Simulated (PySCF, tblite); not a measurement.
# C5H14B2NP: geometry, infrared bands and NMR shifts

Aim: predict the infrared bands and NMR shifts of C5H14B2NP (`CBNCB(P)C1CC1`).

Programs: tblite 0.8.0 and PySCF 2.14.0, with density-fitted response routines of our own. Each step states its level of theory. These are calculated values for one molecule in the gas phase, unless marked as measured. Atoms are numbered from 0 throughout.

**1. The starting structure**

23 atoms, charge 0, multiplicity 1; geometry from: force field or distance geometry start.

Bonds of the start (Å): C0–B1 1.59, B1–N2 1.55, N2–C3 1.43, C3–B4 1.59, B4–P5 1.92, B4–C6 1.55, C6–C7 1.51, C7–C8 1.53, C8–C6 1.52, C0–H9 1.12, C0–H10 1.11, C0–H11 1.10, B1–H12 1.19, N2–H13 1.04, C3–H14 1.12, C3–H15 1.10, P5–H16 1.46, P5–H17 1.46, C6–H18 1.12, C7–H19 1.10, C7–H20 1.10, C8–H21 1.12, C8–H22 1.11.

**2. Geometry optimisation with GFN2-xTB**

The job: settings as JSON, then the geometry in Å.

```
{"job": {"kind": "relax", "xc": "GFN2-xTB", "basis": "xTB"}, "charge": 0, "multiplicity": 1}
C     -3.880600    -0.817500     0.215700
B     -2.827100     0.212900    -0.371600
N     -1.363900    -0.292400    -0.439500
C     -0.561200     0.893600    -0.498600
B      0.980900     0.518900    -0.568900
P      2.048000     1.551700    -1.787300
C      1.472100    -0.745100     0.190700
C      2.943200    -1.022300     0.393300
C      2.119600    -0.422400     1.529900
H     -4.904500    -0.356700     0.187100
H     -3.572900    -1.008800     1.263600
H     -3.911900    -1.734100    -0.388900
H     -3.162000     1.169200    -0.987400
H     -1.219900    -0.789900     0.462300
H     -0.665200     1.548700     0.408600
H     -0.832300     1.533100    -1.356400
H      3.478200     1.390600    -1.550300
H      1.703200     2.949000    -1.558100
H      0.830000    -1.664400     0.254100
H      3.696500    -0.354300    -0.050400
H      3.224900    -2.074900     0.534900
H      2.406300     0.639600     1.726700
H      1.994000    -1.097500     2.400400
```

Command:

```sh
$ OMP_NUM_THREADS=1 python probes_run.py task.json out
```

The driver reads the jobs from task.json and runs them one after another.

What it wrote:

```text
step      E/eV     max force
  0    -698.33066    4.963
  1    -698.95619    3.039
  2    -699.34238    3.234
  3    -699.52659    1.198
  4    -699.62412    0.737
  5    -699.69816    0.854
  6    -699.80136    0.823
  7    -699.84389    0.539
  8    -699.87230    0.373
  9    -699.89387    0.416
 10    -699.90930    0.389
 11    -699.92082    0.269
 12    -699.93242    0.304
 13    -699.94276    0.292
 14    -699.95056    0.189
 15    -699.95631    0.206
 16    -699.96178    0.253
 17    -699.96745    0.297
 18    -699.97248    0.204
 19    -699.97686    0.168
 20    -699.98134    0.183
 21    -699.98624    0.272
 22    -699.99073    0.235
 23    -699.99409    0.140
 24    -699.99696    0.169
 25    -700.00032    0.194
 26    -700.00417    0.228
 27    -700.00808    0.162
 28    -700.01210    0.169
 29    -700.01666    0.175
 30    -700.02172    0.240
 31    -700.02638    0.202
 32    -700.02976    0.100
 33    -700.03209    0.096
 34    -700.03410    0.104
 35    -700.03602    0.097
 36    -700.03773    0.099
 37    -700.03925    0.105
 38    -700.04086    0.134
 39    -700.04292    0.152
 40    -700.04565    0.128
 41    -700.04880    0.143
 42    -700.05220    0.136
 43    -700.05546    0.143
 44    -700.05839    0.116
 45    -700.06082    0.101
 46    -700.06329    0.106
 47    -700.06555    0.116
 48    -700.06852    0.137
 49    -700.07235    0.174
 50    -700.07803    0.166
 51    -700.08305    0.159
 52    -700.08684    0.200
 53    -700.08955    0.110
 54    -700.09272    0.138
 55    -700.09626    0.152
 56    -700.10090    0.216
 57    -700.10767    0.219
 58    -700.11458    0.148
 59    -700.11901    0.128
 60    -700.12148    0.144
 61    -700.12431    0.121
 62    -700.12711    0.098
 63    -700.12923    0.095
 64    -700.13050    0.102
 65    -700.13218    0.101
 66    -700.13395    0.095
 67    -700.13588    0.110
 68    -700.13777    0.113
 69    -700.13965    0.118
 70    -700.14154    0.115
 71    -700.14295    0.122
 72    -700.14410    0.126
 73    -700.14530    0.106
 74    -700.14670    0.082
 75    -700.14915    0.084
 76    -700.15159    0.105
 77    -700.15455    0.134
 78    -700.15762    0.146
 79    -700.16050    0.181
 80    -700.16387    0.114
 81    -700.16701    0.111
 82    -700.17025    0.131
 83    -700.17214    0.099
 84    -700.17459    0.092
 85    -700.17582    0.066
 86    -700.17664    0.066
 87    -700.17731    0.053
 88    -700.17782    0.058
 89    -700.17824    0.045
 90    -700.17855    0.034
 91    -700.17883    0.039
 92    -700.17916    0.044
 93    -700.17946    0.035
 94    -700.17973    0.049
 95    -700.18000    0.034
 96    -700.18028    0.041
 97    -700.18058    0.034
 98    -700.18086    0.038
 99    -700.18109    0.032
100    -700.18129    0.028
101    -700.18150    0.032
102    -700.18174    0.031
103    -700.18199    0.032
104    -700.18217    0.032
105    -700.18228    0.028
106    -700.18237    0.020
107    -700.18246    0.020
108    -700.18255    0.021
109    -700.18265    0.021
110    -700.18271    0.021
111    -700.18276    0.021
112    -700.18280    0.020
113    -700.18287    0.018
114    -700.18296    0.027
115    -700.18307    0.026
116    -700.18318    0.030
117    -700.18330    0.034
118    -700.18347    0.035
119    -700.18372    0.042
120    -700.18403    0.040
121    -700.18437    0.038
122    -700.18472    0.040
123    -700.18512    0.046
124    -700.18563    0.062
125    -700.18624    0.052
126    -700.18691    0.057
127    -700.18667    0.155
128    -700.18799    0.090
129    -700.18848    0.062
130    -700.18898    0.132
131    -700.18955    0.041
132    -700.18980    0.033
133    -700.19015    0.092
134    -700.19057    0.045
135    -700.19103    0.040
136    -700.19157    0.044
137    -700.19188    0.035
138    -700.19220    0.040
139    -700.19259    0.049
140    -700.19282    0.051
141    -700.19312    0.047
142    -700.19352    0.048
143    -700.19382    0.040
144    -700.19412    0.049
145    -700.19431    0.045
146    -700.19445    0.043
147    -700.19467    0.032
148    -700.19484    0.024
149    -700.19501    0.027
150    -700.19509    0.025
151    -700.19528    0.023
152    -700.19540    0.027
153    -700.19549    0.019
154    -700.19556    0.014
155    -700.19561    0.017
156    -700.19566    0.020
157    -700.19569    0.012
158    -700.19572    0.011
159    -700.19575    0.013
160    -700.19578    0.018
161    -700.19582    0.020
162    -700.19587    0.019
163    -700.19593    0.015
164    -700.19598    0.015
165    -700.19604    0.018
166    -700.19612    0.018
167    -700.19619    0.017
168    -700.19625    0.018
169    -700.19630    0.026
170    -700.19637    0.019
171    -700.19643    0.016
172    -700.19653    0.012
173    -700.19656    0.011
174    -700.19658    0.009
```

The steps of the relaxation: (not every step is listed)

| step | energy from step 0 (eV) | largest force (eV/Å) |
| --- | --- | --- |
| 0 | 0.0000 | 4.9632 |
| 1 | -0.6255 | 3.0388 |
| 2 | -1.0117 | 3.2338 |
| 3 | -1.1959 | 1.1981 |
| 4 | -1.2935 | 0.7371 |
| 5 | -1.3675 | 0.8544 |
| 6 | -1.4707 | 0.8226 |
| 7 | -1.5132 | 0.5387 |
| 8 | -1.5416 | 0.3726 |
| 24 | -1.6663 | 0.1685 |
| 40 | -1.7150 | 0.1278 |
| 56 | -1.7702 | 0.2164 |
| 72 | -1.8134 | 0.1261 |
| 88 | -1.8472 | 0.0585 |
| 104 | -1.8515 | 0.0317 |
| 120 | -1.8534 | 0.0399 |
| 136 | -1.8609 | 0.0437 |
| 152 | -1.8647 | 0.0270 |
| 168 | -1.8656 | 0.0176 |
| 169 | -1.8656 | 0.0264 |
| 170 | -1.8657 | 0.0187 |
| 171 | -1.8658 | 0.0158 |
| 172 | -1.8659 | 0.0116 |
| 173 | -1.8659 | 0.0108 |
| 174 | -1.8659 | 0.0094 |

Close pairs (by a distance rule), those that changed most:

| bond | before (Å) | after (Å) | change (Å) |
| --- | --- | --- | --- |
| B1–N2 | 1.549 | 1.378 | -0.172 |
| P5–H16 | 1.459 | 1.382 | -0.076 |
| P5–H17 | 1.457 | 1.383 | -0.075 |
| C7–C8 | 1.526 | 1.479 | -0.048 |
| C6–H18 | 1.123 | 1.086 | -0.037 |
| C8–H21 | 1.117 | 1.081 | -0.037 |
| C0–H9 | 1.123 | 1.089 | -0.035 |
| N2–H13 | 1.040 | 1.011 | -0.029 |

The next job starts from the end point, and lists it.

**3. Vibrational analysis with GFN2-xTB**

The job: settings as JSON, then the geometry in Å.

```
{"job": {"kind": "ir", "xc": "GFN2-xTB", "basis": "xTB"}, "charge": 0, "multiplicity": 1}
C     -3.603939    -1.056047     0.306326
B     -2.570351    -0.250042    -0.588239
N     -1.601398     0.529858     0.004641
C     -0.552054     1.300642    -0.643701
B      0.939518     0.802833    -0.399976
P      2.328256     1.742326    -1.282361
C      1.222628    -0.504734     0.373726
C      2.431660    -1.353105     0.007797
C      2.412922    -0.650633     1.309117
H     -4.629491    -0.785115     0.061282
H     -3.470130    -0.898542     1.375175
H     -3.521457    -2.126152     0.121576
H     -2.611178    -0.302701    -1.761407
H     -1.535264     0.583023     1.011676
H     -0.659663     2.358399    -0.355488
H     -0.748625     1.276875    -1.722332
H      3.241238     1.828602    -0.248095
H      1.857111     3.031284    -1.114208
H      0.356716    -1.082947     0.683410
H      3.081071    -0.973401    -0.768948
H      2.302357    -2.424428    -0.012585
H      3.058931     0.205635     1.440704
H      2.266389    -1.224645     2.211986
```

What it wrote:

```text
mode    cm-1     km/mol
  1      31.2      1.32
  2      41.4      1.10
  3      61.4      0.63
  4      91.0      0.47
  5     115.5      3.97
  6     147.5      1.58
  7     170.0      8.17
  8     187.0      0.58
  9     191.1      0.94
 10     233.0      1.30
 11     288.3      0.66
 12     376.4     11.69
 13     411.0      1.06
 14     441.5     14.43
 15     565.3     14.76
 16     625.4     55.66
 17     636.7     31.89
 18     732.8      6.26
 19     762.6     32.49
 20     788.6     31.08
 21     800.8      4.91
 22     808.5     13.51
 23     874.2     16.77
 24     884.3     88.71
 25     896.0     43.37
 26     905.0      2.60
 27     974.7      6.03
 28     995.9     22.81
 29    1021.7     30.50
 30    1048.3     54.92
 31    1058.8     14.72
 32    1067.3      0.43
 33    1101.3     54.15
 34    1113.0      1.28
 35    1130.8     80.08
 36    1150.3     50.00
 37    1160.1      1.41
 38    1174.8     55.93
 39    1261.0      9.53
 40    1277.1      2.65
 41    1318.2     32.09
 42    1354.1     52.34
 43    1396.1     19.00
 44    1435.1      0.18
 45    1438.2     23.92
 46    1481.1      4.51
 47    1486.5    235.74
 48    1506.0      0.10
 49    1519.5     30.10
 50    2308.2    103.79
 51    2392.7    159.20
 52    2591.1    167.50
 53    2846.6     59.87
 54    2929.2     30.85
 55    3009.3     50.40
 56    3015.0     71.35
 57    3016.9     29.83
 58    3026.1     28.14
 59    3065.8     14.13
 60    3072.8     21.81
 61    3085.2     20.07
 62    3100.5     66.84
 63    3421.6      6.52
```

Which atoms move in the most intense modes:

| cm⁻¹ | km/mol | atoms |
| --- | --- | --- |
| 884 | 88.7 | B1 23 %, H12 19 %, H11 18 %, H9 17 % |
| 1131 | 80.1 | H17 31 %, H16 28 %, B4 14 % |
| 1486 | 235.7 | N2 37 %, B1 26 %, H13 10 % |
| 2308 | 103.8 | H16 53 %, H17 44 % |
| 2393 | 159.2 | H17 52 %, H16 44 % |
| 2591 | 167.5 | H12 92 % |
| 3015 | 71.3 | H10 77 %, H9 14 % |
| 3100 | 66.8 | H20 56 %, H22 20 % |

**4. Shielding tensors: PBE0/pcSseg-1**

Same as in step 3 but for these lines:

```diff
@@ -1,2 +1,2 @@
-{"job": {"kind": "ir", "xc": "GFN2-xTB", "basis": "xTB"}, "charge": 0, "multiplicity": 1}
+{"job": {"kind": "nmr", "xc": "PBE0", "basis": "pcSseg-1"}, "charge": 0, "multiplicity": 1}
 C     -3.603939    -1.056047     0.306326
```

With the program's defaults for keys left out, this is: GIAO PBE0/pcSseg-1 NMR shielding, non-relativistic, gas phase.

What it wrote:

```text
coarse grid: 18968 points
cycle   1  E = -644.1003552911  dE =  9.654e-01  |g| = 4.983e-01  |ddm| = 4.114e+00
cycle   2  E = -644.0942336264  dE =  6.122e-03  |g| = 5.390e-01  |ddm| = 1.008e+00
cycle   3  E = -644.1698678082  dE = -7.563e-02  |g| = 6.536e-02  |ddm| = 5.614e-01
cycle   4  E = -644.1706527020  dE = -7.849e-04  |g| = 3.324e-02  |ddm| = 8.580e-02
cycle   5  E = -644.1708983757  dE = -2.457e-04  |g| = 7.918e-03  |ddm| = 2.939e-02
cycle   6  E = -644.1709111163  dE = -1.274e-05  |g| = 2.774e-03  |ddm| = 8.920e-03
cycle   7  E = -644.1709129580  dE = -1.842e-06  |g| = 4.762e-04  |ddm| = 2.883e-03
final grid: 176584 points
cycle   8  E = -644.2190582802  dE = -6.123e-05  |g| = 1.020e-02  |ddm| = 4.189e-02
cycle   9  E = -644.2190454645  dE =  1.282e-05  |g| = 1.253e-02  |ddm| = 2.032e-02
cycle  10  E = -644.2190849137  dE = -3.945e-05  |g| = 1.308e-03  |ddm| = 1.188e-02
cycle  11  E = -644.2190853062  dE = -3.926e-07  |g| = 3.012e-04  |ddm| = 1.208e-03
cycle  12  E = -644.2190853243  dE = -1.804e-08  |g| = 8.890e-05  |ddm| = 2.887e-04
cycle  13  E = -644.2190853262  dE = -1.924e-09  |g| = 2.581e-05  |ddm| = 1.143e-04
cycle  14  E = -644.2190853264  dE = -1.630e-10  |g| = 5.127e-06  |ddm| = 2.756e-05
converged SCF energy = -644.2190853264

GIAO shielding tensors (ppm)
atom      isotropic    diamagn.    paramagn.     s11        s22        s33       span
  0 C      180.531     252.015     -71.484    169.465    179.164    192.965     23.500
  1 B       60.855     196.152    -135.297     21.230     50.332    111.003     89.772
  2 N      129.062     324.184    -195.121     20.748    174.274    192.166    171.418
  3 C      130.945     249.180    -118.234    109.821    119.275    163.740     53.919
  4 B        6.027     192.115    -186.088    -56.306    -39.681    114.068    170.373
  5 P      555.755     968.686    -412.931    507.914    537.603    621.748    113.833
  6 C      173.121     249.552     -76.431    115.583    185.283    218.497    102.913
  7 C      169.257     254.798     -85.541    137.613    172.300    197.858     60.245
  8 C      169.979     255.361     -85.382    140.966    171.925    197.045     56.079
  9 H       31.219      27.693       3.526     27.720     28.055     37.882     10.161
 10 H       31.711      32.417      -0.705     27.904     31.165     36.065      8.160
 11 H       31.241      30.756       0.484     27.827     28.767     37.128      9.301
 12 H       26.772      32.647      -5.875     24.884     26.515     28.917      4.034
 13 H       27.236      36.572      -9.336     22.691     29.007     30.011      7.320
 14 H       27.756      30.882      -3.126     21.768     28.360     33.139     11.372
 15 H       27.737      31.953      -4.216     23.273     28.988     30.951      7.677
 16 H       29.976      31.293      -1.317     24.008     30.295     35.626     11.618
 17 H       30.065      30.682      -0.618     24.851     28.088     37.254     12.403
 18 H       30.337      36.081      -5.744     22.811     28.656     39.544     16.733
 19 H       30.994      32.114      -1.120     24.259     29.992     38.732     14.474
 20 H       30.451      31.596      -1.144     24.541     26.561     40.252     15.711
 21 H       30.890      32.736      -1.846     24.662     29.328     38.679     14.017
 22 H       30.444      31.781      -1.337     24.470     26.583     40.280     15.811
```

It took 66 s on 1 thread of Arm Neoverse V1, shared host; peak memory 1.1 GiB.

The references, computed at this level on geometries of the same kind, shield at (ppm): ¹H TMS 31.72, ¹³C TMS 186.9, ¹⁵N NH3 267.7, ³¹P H3PO4 318.4, ¹¹B BF3·OEt2 100.1. Their shielding less the atom's gives the shift. The references are single molecules in the gas phase, so shifts against H2O, NH3, PH3, H3PO4 or CFCl3 are not on the usual liquid scales and can be off by tens of ppm. Atoms listed in one row are averaged.

| atoms | environment | σ (ppm) | δ (ppm) | δ scaled to CDCl3 |
| --- | --- | --- | --- | --- |
| C3 | sp3 CH2 bonded to B and N | 130.9 | 56.0 | 52.7 |
| C7, C8 | three-membered-ring carbon | 169.6 | 17.3 | 15.0 |
| C6 | three-membered-ring carbon | 173.1 | 13.8 | 11.6 |
| C0 | methyl carbon bonded to B | 180.5 | 6.4 | 4.3 |
| H12 | hydrogen on a boron bonded to C, N | 26.77 | 4.95 | – |
| H13 | hydrogen on a nitrogen bonded to C, B | 27.24 | 4.48 | – |
| H14, H15 | hydrogen on an sp3 CH2 bonded to B and N | 27.75 | 3.97 | 3.85 |
| H16, H17 | hydrogen on a phosphorus bonded to B | 30.02 | 1.70 | – |
| H18 | hydrogen on a three-membered-ring carbon | 30.34 | 1.38 | 1.41 |
| H20, H22 | hydrogen on a three-membered-ring carbon | 30.45 | 1.27 | 1.30 |
| H19, H21 | hydrogen on a three-membered-ring carbon | 30.94 | 0.77 | 0.84 |
| H9, H10, H11 | hydrogen on a methyl carbon bonded to B | 31.39 | 0.33 | 0.41 |
| B4 | boron bonded to 2 C, P | 6.0 | 94.0 | – |
| B1 | boron bonded to C, N, H | 60.9 | 39.2 | – |
| N2 | nitrogen bonded to C, B, H | 129.1 | 138.7 | – |
| P5 | phosphorus bonded to B, 2 H | 555.8 | -237.4 | – |

The scaled column applies a straight-line fit of computed shieldings to shifts measured in CDCl3 (root-mean-square error 0.16 ppm for H, 1.9 ppm for C).

The run also stored atomic charges by several schemes (e):

| atoms | Mulliken | IAO | Hirshfeld | ESP fit |
| --- | --- | --- | --- | --- |
| C0 | -0.53 | -0.57 | -0.20 | -0.62 |
| B1 | 0.28 | 0.11 | 0.12 | 0.44 |
| N2 | -0.51 | -0.35 | -0.16 | -0.67 |
| C3 | -0.18 | -0.28 | -0.09 | 0.13 |
| B4 | 0.33 | 0.08 | 0.13 | 0.22 |
| P5 | -0.12 | 0.07 | 0.01 | -0.40 |
| C6 | -0.47 | -0.27 | -0.12 | -0.28 |
| C7, C8 | -0.19 | -0.26 | -0.08 | -0.26 |

Mayer bond orders: C0–B1 1.01, B1–N2 1.36, N2–C3 0.93, C3–B4 1.02, B4–P5 1.12, B4–C6 1.01, C6–C7 0.93, C7–C8 1.00, C8–C6 0.92.

Ring of atoms C6, C7, C8: NICS(0) -43.6, NICS(1) -7.9, NICS(1)zz -25.8 ppm (means of both faces).

In rings of three or four atoms NICS is ruled by the nearby σ bonds, so it says little on aromaticity.

Orbitals, density, ELF and potential are computed afterwards from the orbital file.

Frontier orbitals at PBE0/pcSseg-1, with the share of their density that lies nearest to each atom:

| orbital | energy (eV) | lies on |
| --- | --- | --- |
| HOMO | -7.21 | P5 33 %; N2 20 %; B4 13 % |
| LUMO | -1.08 | B4 53 %; P5 8 % |

ELF in a plane through or near 9 of the atoms.

Values, 10 rows by 14 columns:
```
0.00 0.00 0.00 0.00 0.00 0.00 0.00 0.00 0.00 0.00 0.00 0.00 0.00 0.00
0.00 0.00 0.00 0.00 0.08 0.25 0.00 0.00 0.00 0.00 0.00 0.00 0.00 0.00
0.00 0.00 0.00 0.03 0.91 1.00 0.01 0.22 0.04 0.00 0.00 0.00 0.00 0.00
0.00 0.00 0.02 0.66 0.41 0.53 0.17 0.59 0.18 0.15 0.02 0.00 0.00 0.00
0.00 0.00 0.02 0.96 0.82 0.81 0.40 0.71 0.50 0.82 0.29 0.44 0.17 0.00
0.00 0.00 0.00 0.01 0.05 0.34 0.74 0.05 0.76 0.40 0.41 1.00 0.95 0.00
0.00 0.00 0.00 0.05 0.74 0.66 0.87 0.99 0.01 0.07 0.75 0.40 0.04 0.00
0.00 0.00 0.00 0.01 0.22 0.11 0.01 0.12 0.00 0.00 0.16 0.07 0.00 0.00
0.00 0.00 0.00 0.00 0.00 0.00 0.00 0.00 0.00 0.00 0.00 0.00 0.00 0.00
0.00 0.00 0.00 0.00 0.00 0.00 0.00 0.00 0.00 0.00 0.00 0.00 0.00 0.00
```
The map spans 14.6 Å across and 11.1 Å up, centred on the molecule. Atoms in the plane (x, y in Å): C0 (3.7, -0.7), N2 (1.5, 0.6), C3 (0.4, 1.5), B4 (-1.0, 0.8), C6 (-1.1, -0.8), H9 (4.7, -0.2), H16 (-3.5, 1.3), H17 (-2.2, 3.0), H18 (-0.2, -1.3).

log10 of the density (e/Å³) in the same plane.

Ten even steps from ' ' (-4.0) to '@' (1.2):
```
                                                        
                ........                                
            ..::------::......                          
          ..::--==++++==--::::::::..                    
        ..::--==**####++========--::..                  
        ::--==++######**==++****++----::..              
        ::==++**######****######**++====--::..          
      ..::==**############%%@@%%##****++==----::..      
        ::==++******##%%@@####%%%%%%##**++++++==--..    
        ..--==++++++**####****##%%%%##########**==::    
        ..::--==++++**%%%%**++********##%%%%%%**==::..  
          ::--++**####@@%%##**++++++++##%%%%##**==::    
          ::==++##%%######%%**==--====**####**==--..    
          ::--++**####**++**++--::::--++++++++--::      
          ..::==++++++====----::....::--====--::..      
            ..----====--::....        ..::::..          
              ..::::::..                                
                                                        
                                                        
                                                        
```
The map spans 14.6 Å across and 11.1 Å up, centred on the molecule. Atoms in the plane (x, y in Å): C0 (3.7, -0.7), N2 (1.5, 0.6), C3 (0.4, 1.5), B4 (-1.0, 0.8), C6 (-1.1, -0.8), H9 (4.7, -0.2), H16 (-3.5, 1.3), H17 (-2.2, 3.0), H18 (-0.2, -1.3).

On the surface of density 0.002 e/bohr³ the electrostatic potential runs from -0.85 V near P5 to 1.41 V near H13.

**5. Results**

```
                                                               quantity                                               value
                              strongest single infrared mode (GFN2-xTB)                               1486 cm⁻¹, 236 km/mol
                                           zero-point energy (GFN2-xTB)                                      116.4 kcal/mol
¹³C shifts against TMS (PBE0/pcSseg-1, means over atoms taken as alike)                           56.0, 17.3, 13.8, 6.4 ppm
 ¹H shifts against TMS (PBE0/pcSseg-1, means over atoms taken as alike)  4.95, 4.48, 3.97, 1.70, 1.38, 1.27, 0.77, 0.33 ppm
                            ¹¹B shifts against BF3·OEt2 (PBE0/pcSseg-1)                                      94.0, 39.2 ppm
                                 ¹⁵N shifts against NH3 (PBE0/pcSseg-1)                                           138.7 ppm
                               ³¹P shifts against H3PO4 (PBE0/pcSseg-1)                                          -237.4 ppm
                                  surface potential, least and greatest                                  -0.85 V and 1.41 V
```

**Reading.** Relaxing lowered the energy by 1.866 eV in 174 steps; the close pair that moved most is B1–N2, from 1.549 to 1.378 Å. No mode is imaginary among the 63: a minimum at this level. The strongest single mode, at 1486 cm⁻¹, is carried by N2, B1, H13. Unscaled tight-binding wavenumbers are off by several per cent, some by more. Its intensities can rank the bands wrongly. The most deshielded carbon is C3 (sp3 CH2 bonded to B and N), at 56.0 ppm: deshielded by the electronegative neighbour. By nearest atom (PBE0/pcSseg-1), the HOMO sits on P5 33 %; N2 20 % and the LUMO on B4 53 %; P5 8 %.
